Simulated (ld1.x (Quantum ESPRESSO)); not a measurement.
**Tb: generating and testing a PAW potential**

Do these settings give a usable potential? It is generated, then checked for transferability, scattering, ghosts and hardness.

Program: ld1.x (Quantum ESPRESSO) 7.5. Reference atom: PBE, scalar-relativistic, spherical and spin-unpolarised. All values are calculated.

**1. The design**

Typed settings, in words:

```
element                 : terbium (Tb, Z = 65)
type                    : PAW
frozen core             : [Kr] 4d10
valence charge          : 19
reference configuration : 4f9 5s2 5p6 5d0 6s2 6p0
partial waves           : 5s (bound): rcut 2.20, rcutus 2.45 bohr; 6s (bound): rcut 2.20, rcutus 2.45 bohr; 5p (bound): rcut 2.20, rcutus 2.80 bohr; 6p (bound, empty): rcut 2.20, rcutus 2.80 bohr; 5d (bound, empty): rcut 3.15, rcutus 3.40 bohr; 5d channel at 4.25 Ry: rcut 3.15, rcutus 3.40 bohr; 4f (bound): rcut 1.10, rcutus 1.40 bohr; 4f channel at 0.5 Ry: rcut 1.10, rcutus 1.40 bohr
local potential         : all-electron potential smoothed inside 2.50 bohr (lloc = -1)
core correction         : not asked for
augmentation charge     : BESSEL, radius 1.15 bohr
```

The outer shells as boxes (Hund's rule for the drawing; the calculation is spin-unpolarised):

```
[Kr] core
4d [↑↓][↑↓][↑↓][↑↓][↑↓]
4f [↑↓][↑↓][↑ ][↑ ][↑ ][↑ ][↑ ]
5s [↑↓]
5p [↑↓][↑↓][↑↓]
5d [  ][  ][  ][  ][  ]
6s [↑↓]
6p [  ][  ][  ]
```

An earlier all-electron run gives the scale for the radii.

All-electron outer shells of the reference configuration (PBE, scalar-relativistic, ld1.x):

| shell | level (eV) | outermost node (bohr) | outermost maximum (bohr) |
| --- | --- | --- | --- |
| 4p | -280.37 | 0.28 | 0.53 |
| 4d | -146.92 | 0.26 | 0.55 |
| 5s | -47.48 | 0.64 | 1.18 |
| 5p | -24.83 | 0.69 | 1.35 |
| 6s | -3.70 | 1.60 | 3.54 |
| 4f | -3.03 | – | 0.56 |
| 5d | -1.30 | 0.78 | 2.12 |
| 6p | -1.17 | 1.96 | 4.83 |

**2. Generation**

Tb.in

```
 &input
   title='Tb', zed=65., rel=1, dft='PBE', iswitch=3,
   config='[Xe] 4f9 5d0 6s2 6p0',
   nld=4, rlderiv=3.70, eminld=-5.0, emaxld=5.0, deld=0.02
 /
 &inputp
   pseudotype=3, lpaw=.true., tm=.true., lloc=-1, rcloc=2.50,
   nlcc=.false.,
   which_augfun='BESSEL', rmatch_augfun=1.15,
   file_pseudopw='Tb.UPF', file_wfcaegen='ae.wfc', file_wfcncgen='nc.wfc', file_beta='beta', file_chi='chi', file_wfcusgen='us.wfc'
 /
8
5S  1  0   2.00   0.00  2.20  2.45  0.0
6S  2  0   2.00   0.00  2.20  2.45  0.0
5P  2  1   6.00   0.00  2.20  2.80  0.0
6P  3  1   0.00   0.00  2.20  2.80  0.0
5D  3  2   0.00   0.00  3.15  3.40  0.0
5D  3  2   0.00   4.25  3.15  3.40  0.0
4F  4  3   9.00   0.00  1.10  1.40  0.0
4F  4  3   0.00   0.50  1.10  1.40  0.0
 &test
   configts(1)='4f9 5s2 5p6 5d0 6s2 6p0'
 /
```

Launch:

```console
$ ld1.x < Tb.in > Tb.out
```

The output, Tb.out (without the banner and most projector matrices):

```text
     Program LD1 v.7.5
     --------------------------- All-electron run ----------------------------

     Tb
     scalar relativistic calculation

     atomic number is 65.00
     dft =PBE   lsd =0 sic =0 latt =0  beta=0.20 tr2=1.0E-14
     Exchange-correlation= PBE
                           (   1   4   3   4   0   0   0)
     mesh =1263 r(mesh) =  99.54529 a.u. xmin = -7.00 dx = 0.01250
     1 Ry =  13.60569312 eV, c = 137.03599908

     n l     nl                  e(Ry)          e(Ha)          e(eV)
     1 0     1S 1( 2.00)     -3811.8057     -1905.9029    -51862.2592
     2 0     2S 1( 2.00)      -631.8709      -315.9354     -8597.0414
     2 1     2P 1( 6.00)      -561.4285      -280.7143     -7638.6239
     3 0     3S 1( 2.00)      -140.1452       -70.0726     -1906.7726
     3 1     3P 1( 6.00)      -118.4253       -59.2126     -1611.2582
     4 0     4S 1( 2.00)       -27.7556       -13.8778      -377.6348
     4 1     4P 1( 6.00)       -20.6065       -10.3033      -280.3658
     3 2     3D 1(10.00)       -90.1443       -45.0722     -1226.4764
     5 0     5S 1( 2.00)        -3.4900        -1.7450       -47.4834
     5 1     5P 1( 6.00)        -1.8249        -0.9125       -24.8292
     4 2     4D 1(10.00)       -10.7983        -5.3992      -146.9188
     4 3     4F 1( 9.00)        -0.2226        -0.1113        -3.0293
     5 2     5D 1( 0.00)        -0.0956        -0.0478        -1.3001
     6 0     6S 1( 2.00)        -0.2723        -0.1361        -3.7045
     6 1     6P 1( 0.00)        -0.0861        -0.0431        -1.1719

     final scf error:  9.3E-15 reached in  29 iterations

     Etot =  -23417.890058 Ry,  -11708.945029 Ha, -318616.625721 eV

     Ekin =   25206.987023 Ry,   12603.493512 Ha,  342958.529995 eV
     Encl =  -57232.422066 Ry,  -28616.211033 Ha, -778686.771319 eV
     Eh   =    9119.289929 Ry,    4559.644965 Ha,  124074.260275 eV
     Exc  =    -511.744945 Ry,    -255.872472 Ha,   -6962.644673 eV

     normalization and overlap integrals

     s(1S/1S) =  1.000000  <r> =   0.0215  <r2> =    0.0006  r(max) =   0.0136
     s(2S/2S) =  1.000000  <r> =   0.0915  <r2> =    0.0099  r(max) =   0.0772
     s(2P/2P) =  1.000000  <r> =   0.0809  <r2> =    0.0080  r(max) =   0.0632
     s(3S/3S) =  1.000000  <r> =   0.2393  <r2> =    0.0655  r(max) =   0.2205
     s(3P/3P) =  1.000000  <r> =   0.2381  <r2> =    0.0657  r(max) =   0.2150
     s(4S/4S) =  1.000000  <r> =   0.5414  <r2> =    0.3309  r(max) =   0.5031
     s(4P/4P) =  1.000000  <r> =   0.5736  <r2> =    0.3743  r(max) =   0.5289
     s(3D/3D) =  1.000000  <r> =   0.2165  <r2> =    0.0551  r(max) =   0.1761
     s(5S/5S) =  1.000000  <r> =   1.3267  <r2> =    1.9829  r(max) =   1.1772
     s(5P/5P) =  1.000000  <r> =   1.5733  <r2> =    2.8232  r(max) =   1.3507
     s(4D/4D) =  1.000000  <r> =   0.6238  <r2> =    0.4517  r(max) =   0.5491
     s(4F/4F) =  1.000000  <r> =   0.9101  <r2> =    1.1651  r(max) =   0.5561
     s(5D/5D) =  1.000000  <r> =   3.4626  <r2> =   15.4701  r(max) =   2.1183
     s(6S/6S) =  1.000000  <r> =   4.1636  <r2> =   19.7612  r(max) =   3.5364
     s(6P/6P) =  1.000000  <r> =   5.9742  <r2> =   41.2636  r(max) =   4.8337

     ------------------------ End of All-electron run ------------------------

     --------------------- Generating PAW atomic setup --------------------

      Generating local potential from pseudized AE potential:
      Matching radius rcloc =   2.5000

      Local pseudo, rcloc= 2.523 Estimated cut-off energy=     3.92 Ry

      Computing core charge for PAW:

       r > 0.79 : true rho core
       r < 0.79 : rho core = a sin(br)/r    a=  46.22  b=   3.33

      Integrated core pseudo-charge :  14.76
      Wfc-us  5S rcutus= 2.461  Estimated cut-off energy=     9.42 Ry
      Wfc-us  6S rcutus= 2.461  Estimated cut-off energy=    19.19 Ry
      Wfc-us  5P rcutus= 2.789  Estimated cut-off energy=    11.16 Ry
      Wfc-us  6P rcutus= 2.789  Estimated cut-off energy=    20.90 Ry
      Wfc-us  5D rcutus= 3.406  Estimated cut-off energy=     9.79 Ry
      Wfc-us  5D rcutus= 3.406  Estimated cut-off energy=    14.69 Ry
      Wfc-us  4F rcutus= 1.385  Estimated cut-off energy=    82.76 Ry
      Wfc-us  4F rcutus= 1.385  Estimated cut-off energy=    97.01 Ry

     Required augmentation: BESSEL   radius:    1.150000
     Suggested rho cutoff for augmentation: 114.39 Ry

     Estimated PAW energy = -728.466388 Ryd

     The PAW screened D coefficients
     0.20196     1.39246     0.00000     0.00000     0.00000     0.00000
     0.00000     0.00000
     1.39246     0.72977     0.00000     0.00000     0.00000     0.00000
     0.00000     0.00000
     0.00000     0.00000    -1.03060     0.18561     0.00000     0.00000
     0.00000     0.00000
     0.00000     0.00000     0.18561    -0.05380     0.00000     0.00000
     0.00000     0.00000
     0.00000     0.00000     0.00000     0.00000    -0.10008     0.07799
     0.00000     0.00000
     0.00000     0.00000     0.00000     0.00000     0.07799     0.59236
     0.00000     0.00000
     0.00000     0.00000     0.00000     0.00000     0.00000     0.00000
    -3.97931    -1.95297
     0.00000     0.00000     0.00000     0.00000     0.00000     0.00000
    -1.95297    -0.98414

     The PAW descreened D coefficients (US)
     0.86439    -2.16099     0.00000     0.00000     0.00000     0.00000
     0.00000     0.00000
    -2.16099    -2.03547     0.00000     0.00000     0.00000     0.00000
     0.00000     0.00000
     0.00000     0.00000     5.02368    -2.30520     0.00000     0.00000
     0.00000     0.00000
     0.00000     0.00000    -2.30520    -2.55243     0.00000     0.00000
     0.00000     0.00000
     0.00000     0.00000     0.00000     0.00000     2.96355     3.07492
     0.00000     0.00000
     0.00000     0.00000     0.00000     0.00000     3.07492     1.17715
     0.00000     0.00000
     0.00000     0.00000     0.00000     0.00000     0.00000     0.00000
     1.83552     1.36849
     0.00000     0.00000     0.00000     0.00000     0.00000     0.00000
     1.36849     0.92670

     ------------------- End of pseudopotential generation -------------------

     [... the all-electron block is printed once more ...]


     Computing logarithmic derivative in   3.69464
     Computing logarithmic derivative in   3.69464
     Computing the partial wave expansion
     R is outside the sphere for l=    0 j= 0.00
     R is outside the sphere for l=    0 j= 0.00
     R is outside the sphere for l=    1 j= 0.00
     R is outside the sphere for l=    1 j= 0.00
     R is outside the sphere for l=    2 j= 0.00
     R is outside the sphere for l=    2 j= 0.00
     R is outside the sphere for l=    3 j= 0.00
     R is outside the sphere for l=    3 j= 0.00

     ---------------------- Testing the pseudopotential ----------------------

     Tb
     scalar relativistic calculation

     atomic number is 65.00   valence charge is 19.00
     dft = SLA  PW   PBX  PBC   lsd =0 sic =0 latt =0  beta=0.20 tr2=1.0E-14
     mesh =1263 r(mesh) =  99.54529 xmin = -7.00 dx = 0.01250

     n l     nl             e AE (Ry)        e PS (Ry)    De AE-PS (Ry)
     4 3     4F   1( 9.00)       -0.22265       -0.22274        0.00009
     1 0     5S   1( 2.00)       -3.48997       -3.49005        0.00008
     2 1     5P   1( 6.00)       -1.82491       -1.82497        0.00006
     3 2     5D   1( 0.00)       -0.09556       -0.09560        0.00004
     2 0     6S   1( 2.00)       -0.27228       -0.27231        0.00004
     3 1     6P   1( 0.00)       -0.08613       -0.08616        0.00003

     eps = 7.7E-15  iter = 16

     Etot =  -23417.890058 Ry,  -11708.945029 Ha, -318616.625721 eV
     Etotps =  -728.466368 Ry,    -364.233184 Ha,   -9911.289860 eV

     Ekin =     492.769555 Ry,     246.384777 Ha,    6704.471345 eV
     Encl =    -953.923292 Ry,    -476.961646 Ha,  -12978.787572 eV
     Ehrt =     244.432153 Ry,     122.216076 Ha,    3325.668861 eV
     Ecxc =    -511.744784 Ry,    -255.872392 Ha,   -6962.642494 eV

     ---------------------- End of pseudopotential test ----------------------
```

Run time: 3 s. Hardware: 1 thread of Neoverse-V1, shared host. This counts the later configuration tests of the new file too.

Partial waves on a coarse radial grid (AE all-electron, PS pseudo):

| r (bohr) | 6s AE | 6s PS | 6p AE | 6p PS |
| --- | --- | --- | --- | --- |
| 0.170 | 0.1020 | 0.2414 | 0.0668 | 0.0277 |
| 0.340 | -0.1030 | 0.4491 | -0.0609 | 0.1041 |
| 0.510 | -0.1149 | 0.5956 | -0.0888 | 0.2116 |
| 0.680 | 0.0575 | 0.6650 | 0.0021 | 0.3251 |
| 0.850 | 0.1977 | 0.6543 | 0.0987 | 0.4193 |
| 1.020 | 0.2467 | 0.5739 | 0.1576 | 0.4737 |
| 1.190 | 0.2189 | 0.4432 | 0.1756 | 0.4777 |
| 1.360 | 0.1434 | 0.2861 | 0.1620 | 0.4319 |
| 1.530 | 0.0451 | 0.1255 | 0.1274 | 0.3469 |
| 1.700 | -0.0590 | -0.0216 | 0.0805 | 0.2393 |
| 1.870 | -0.1584 | -0.1459 | 0.0277 | 0.1273 |
| 2.040 | -0.2476 | -0.2456 | -0.0268 | 0.0250 |
| 2.210 | -0.3242 | -0.3244 | -0.0802 | -0.0595 |
| 2.380 | -0.3878 | -0.3878 | -0.1309 | -0.1256 |
| 2.550 | -0.4388 | -0.4388 | -0.1781 | -0.1776 |
| 2.720 | -0.4785 | -0.4785 | -0.2213 | -0.2213 |
| 2.890 | -0.5081 | -0.5081 | -0.2604 | -0.2604 |
| 3.060 | -0.5288 | -0.5288 | -0.2953 | -0.2953 |
| 3.230 | -0.5421 | -0.5421 | -0.3264 | -0.3264 |
| 3.400 | -0.5488 | -0.5488 | -0.3535 | -0.3535 |
| 3.570 | -0.5499 | -0.5499 | -0.3769 | -0.3769 |
| 3.740 | -0.5461 | -0.5461 | -0.3966 | -0.3966 |
| 3.910 | -0.5382 | -0.5382 | -0.4129 | -0.4129 |
| 4.080 | -0.5268 | -0.5268 | -0.4259 | -0.4259 |
| 4.250 | -0.5126 | -0.5126 | -0.4357 | -0.4357 |
| 4.420 | -0.4962 | -0.4962 | -0.4427 | -0.4427 |

**3. Transferability test**

Tb.test.in

```
 &input
   title='Tb', zed=65., rel=1, dft='PBE', iswitch=2,
   config='[Xe] 4f9 5d0 6s2 6p0'
 /
 &test
   file_pseudo='Tb.UPF', nconf=8,
   configts(1)='4f9 5s2 5p6 5d0 6s2 6p0',
   configts(2)='4f9 5s2 5p6 5d0 6s1 6p0',
   configts(3)='4f9 5s2 5p6 5d0 6s0 6p0',
   configts(4)='4f8 5s2 5p6 5d0 6s0 6p0',
   configts(5)='4f9 5s2 5p6 5d0 6s0 6p1',
   configts(6)='4f9 5s2 5p6 5d1 6s1 6p0',
   configts(7)='4f9 5s2 5p6 5d0 6s1 6p1',
   configts(8)='4f9 5s2 5p6 5d0.5 6s1.5 6p0'
 /
```

Launch:

```console
$ ld1.x < Tb.test.in > Tb.test.out
```

Tb.test.out, the pseudopotential blocks, each with the warnings that came before it:

```text
     ---------------------- Testing the pseudopotential ----------------------

     Tb
     scalar relativistic calculation

     atomic number is 65.00   valence charge is 19.00
     dft =SLA  PW   PBX  PBC   lsd =0 sic =0 latt =0  beta=0.20 tr2=1.0E-14
     mesh =1263 r(mesh) =  99.54529 xmin = -7.00 dx = 0.01250

     n l     nl             e AE (Ry)        e PS (Ry)    De AE-PS (Ry)
     4 3     4F   1( 9.00)       -0.22265       -0.22274        0.00009
     1 0     5S   1( 2.00)       -3.48997       -3.49005        0.00008
     2 1     5P   1( 6.00)       -1.82491       -1.82497        0.00006
     3 2     5D   1( 0.00)       -0.09556       -0.09560        0.00004
     2 0     6S   1( 2.00)       -0.27228       -0.27231        0.00004
     3 1     6P   1( 0.00)       -0.08613       -0.08616        0.00003

     eps = 8.0E-15  iter = 16

     Etot =  -23417.890058 Ry,  -11708.945029 Ha, -318616.625721 eV
     Etotps =  -728.466369 Ry,    -364.233184 Ha,   -9911.289860 eV

     Ekin =     492.769555 Ry,     246.384777 Ha,    6704.471344 eV
     Encl =    -953.923292 Ry,    -476.961646 Ha,  -12978.787572 eV
     Ehrt =     244.432153 Ry,     122.216076 Ha,    3325.668861 eV
     Ecxc =    -511.744784 Ry,    -255.872392 Ha,   -6962.642494 eV

     ---------------------- End of pseudopotential test ----------------------

     ---------------------- Testing the pseudopotential ----------------------

     Tb
     scalar relativistic calculation

     atomic number is 65.00   valence charge is 19.00
     dft =SLA  PW   PBX  PBC   lsd =0 sic =0 latt =0  beta=0.20 tr2=1.0E-14
     mesh =1263 r(mesh) =  99.54529 xmin = -7.00 dx = 0.01250

     n l     nl             e AE (Ry)        e PS (Ry)    De AE-PS (Ry)
     4 3     4F   1( 9.00)       -0.68946       -0.69232        0.00287
     1 0     5S   1( 2.00)       -3.96157       -3.96358        0.00201
     2 1     5P   1( 6.00)       -2.29533       -2.29885        0.00352
     3 2     5D   1( 0.00)       -0.51132       -0.51347        0.00215
     2 0     6S   1( 1.00)       -0.64230       -0.64154       -0.00076
     3 1     6P   1( 0.00)       -0.39677       -0.39519       -0.00157

     eps = 2.1E-15  iter = 16

     Etot =  -23417.437082 Ry,  -11708.718541 Ha, -318610.462666 eV
     Etotps =  -728.013461 Ry,    -364.006731 Ha,   -9905.127740 eV
     dEtot_ae =       0.452976 Ry
     dEtot_ps =       0.452907 Ry,   Delta E=       0.000069 Ry

     Ekin =     492.538345 Ry,     246.269172 Ha,    6701.325572 eV
     Encl =    -944.852820 Ry,    -472.426410 Ha,  -12855.377510 eV
     Ehrt =     235.771339 Ry,     117.885669 Ha,    3207.832485 eV
     Ecxc =    -511.470325 Ry,    -255.735163 Ha,   -6958.908286 eV

     ---------------------- End of pseudopotential test ----------------------

     ---------------------- Testing the pseudopotential ----------------------

     Tb
     scalar relativistic calculation

     atomic number is 65.00   valence charge is 19.00
     dft =SLA  PW   PBX  PBC   lsd =0 sic =0 latt =0  beta=0.20 tr2=1.0E-14
     mesh =1263 r(mesh) =  99.54529 xmin = -7.00 dx = 0.01250

     n l     nl             e AE (Ry)        e PS (Ry)    De AE-PS (Ry)
     4 3     4F   1( 9.00)       -1.23653       -1.24267        0.00614  !
     1 0     5S   1( 2.00)       -4.51437       -4.51894        0.00457
     2 1     5P   1( 6.00)       -2.84375       -2.85215        0.00840  !
     3 2     5D   1( 0.00)       -0.99868       -1.00488        0.00620  !
     2 0     6S   1( 0.00)       -1.05344       -1.05039       -0.00305
     3 1     6P   1( 0.00)       -0.73916       -0.73331       -0.00585  !

     eps = 1.5E-15  iter = 24

     Etot =  -23416.590081 Ry,  -11708.295041 Ha, -318598.938634 eV
     Etotps =  -727.167851 Ry,    -363.583925 Ha,   -9893.622625 eV
     dEtot_ae =       1.299977 Ry
     dEtot_ps =       1.298518 Ry,   Delta E=       0.001459 Ry

     Ekin =     492.115021 Ry,     246.057511 Ha,    6695.565962 eV
     Encl =    -934.187119 Ry,    -467.093560 Ha,  -12710.263264 eV
     Ehrt =     226.093146 Ry,     113.046573 Ha,    3076.153959 eV
     Ecxc =    -511.188899 Ry,    -255.594449 Ha,   -6955.079283 eV

     ---------------------- End of pseudopotential test ----------------------

     BEWARE! Errors in PS-KS equations
     Warning: n=1, l=0 expected 0 nodes, found 1
     Warning: n=2, l=0 expected 1 nodes, found 2
     Warning: n=2, l=1 expected 0 nodes, found 1
     ---------------------- Testing the pseudopotential ----------------------

     Tb
     scalar relativistic calculation

     atomic number is 65.00   valence charge is 19.00
     dft =SLA  PW   PBX  PBC   lsd =0 sic =0 latt =0  beta=0.20 tr2=1.0E-14
     mesh =1263 r(mesh) =  99.54529 xmin = -7.00 dx = 0.01250

     n l     nl             e AE (Ry)        e PS (Ry)    De AE-PS (Ry)
     4 3     4F   1( 8.00)       -2.51531       -0.25263       -2.26269  !
     1 0     5S   1( 2.00)       -5.62160       -5.62160        0.00000
     2 1     5P   1( 6.00)       -3.87641       -3.87641        0.00000
     3 2     5D   1( 0.00)       -1.82132       -1.82132        0.00000
     2 0     6S   1( 0.00)       -1.67715       -1.67715        0.00000
     3 1     6P   1( 0.00)       -1.27135       -1.27135        0.00000

     eps = 8.7E-15  iter = 27

     Etot =  -23414.730380 Ry,  -11707.365190 Ha, -318573.636102 eV
     Etotps =  -504.563558 Ry,    -252.281779 Ha,   -6864.936927 eV
     dEtot_ae =       3.159679 Ry
     dEtot_ps =     223.902811 Ry,   Delta E=    -220.743132 Ry

     Ekin =     -36.522634 Ry,     -18.261317 Ha,    -496.915746 eV
     Encl =       0.000000 Ry,       0.000000 Ha,       0.000000 eV
     Ehrt =       0.000000 Ry,       0.000000 Ha,       0.000000 eV
     Ecxc =    -468.040924 Ry,    -234.020462 Ha,   -6368.021181 eV

     ---------------------- End of pseudopotential test ----------------------
```

5 tests gave no usable energy difference (4f8 5s2 5p6 5d0 6s0 6p0; 4f9 5s2 5p6 5d0 6s0 6p1; 4f9 5s2 5p6 5d1 6s1 6p0; 4f9 5s2 5p6 5d0 6s1 6p1; others); the test run stopped with "negative rho".

Excitation and ionisation energies from 4f9 5s2 5p6 5d0 6s2 6p0, with the error of the potential.

```csv
valence configuration,charge,ΔE all-electron (eV),error AE − PS (meV)
4f9 5s2 5p6 5d0 6s1 6p0,+1,6.163,+0.9
4f9 5s2 5p6 5d0 6s0 6p0,+2,17.687,+20
```

**4. Scattering by logarithmic derivatives**

Taken from the files of the generation run. The phase is arctan(r·u′/u) with u = r·R, unwrapped, with energies in Ry. A pole is an energy at which the radial function vanishes at the test radius. The pseudo phase is shifted by a multiple of π to meet the all-electron one at the reference energy. Levels narrower than the energy grid can be missing from the poles. Left out: s, p, where the overlap operator is not positive , so their phases aren't trusted. The last column is the largest difference on the grid between −1 and +1 Ry.

```tsv
channel	radius (bohr)	reference (Ry)	poles AE	poles PS	window around the reference with phases within 0.05 rad (Ry)	largest difference near zero (rad)
d	3.69	-0.10	0.26, 3.34	0.26, 3.36	below 1.1	0.033
f	3.69	-0.22	-0.21, 2.24	-0.21, 2.24	below 3.5	0.000
```

Phases (rad) along the scan:

| E (Ry) | d AE | d PS | f AE | f PS |
| --- | --- | --- | --- | --- |
| -5.00 | 1.449 | 1.449 | 1.455 | 1.455 |
| -4.48 | 1.442 | 1.442 | 1.449 | 1.449 |
| -3.96 | 1.434 | 1.434 | 1.442 | 1.442 |
| -3.44 | 1.423 | 1.424 | 1.434 | 1.434 |
| -2.92 | 1.410 | 1.411 | 1.424 | 1.424 |
| -2.40 | 1.393 | 1.394 | 1.411 | 1.411 |
| -1.88 | 1.368 | 1.369 | 1.395 | 1.395 |
| -1.36 | 1.329 | 1.330 | 1.372 | 1.372 |
| -0.84 | 1.246 | 1.248 | 1.336 | 1.336 |
| -0.32 | 0.832 | 0.836 | 1.242 | 1.242 |
| 0.20 | -1.524 | -1.519 | -1.952 | -1.952 |
| 0.72 | -1.804 | -1.788 | -2.346 | -2.346 |
| 1.24 | -2.234 | -2.146 | -4.040 | -4.040 |
| 1.76 | -4.023 | -3.869 | -4.570 | -4.569 |
| 2.28 | -4.512 | -4.489 | -4.722 | -4.721 |
| 2.80 | -4.641 | -4.634 | -4.834 | -4.830 |
| 3.32 | -4.710 | -4.708 | -5.034 | -5.013 |
| 3.84 | -4.765 | -4.765 | -6.497 | -6.195 |
| 4.36 | -4.827 | -4.827 | -7.593 | -7.547 |
| 4.88 | -4.936 | -4.931 | -7.749 | -7.728 |

**5. Cutoff and ghost test in a Bessel basis**

This step uses the generator's waves and projectors in a separate script. Basis: spherical Bessel functions vanishing at 20 bohr, q² up to the cutoff; potential fixed at the reference.

No cutoffs are read. The overlap operator is not positive in s, p (lowest eigenvalue -0.479), so the test is not defined there. The ghost test is not conclusive.

**6. What came out**

| quantity | value |
| --- | --- |
| cutoffs | not determined |
| bound ghosts | not determined |
| largest test error (AE − PS) | +20 meV, for 4f9 5s2 5p6 5d0 6s0 6p0 (5 tests unsolved) |
| largest phase difference near zero energy, channels read | 0.033 rad |
| lowest eigenvalue of the overlap (Bessel basis) | -0.479 (p) |

**Reading.** The overlap operator is not positive definite in s, p, so a plane-wave run would break down once the basis is large enough. The worst unpolarised test, 4f9 5s2 5p6 5d0 6s0 6p0, is off by 20 meV on 17.7 eV; by total energies transferability rates as good where solved. The test run broke off, so later configurations gave nothing; the verdict rests on few tests. No cutoffs are read. Ghosts could not be judged. Near zero energy the largest phase difference among the channels read is 0.03 rad, in the d channel. All of this concerns the isolated atom, not yet a solid.
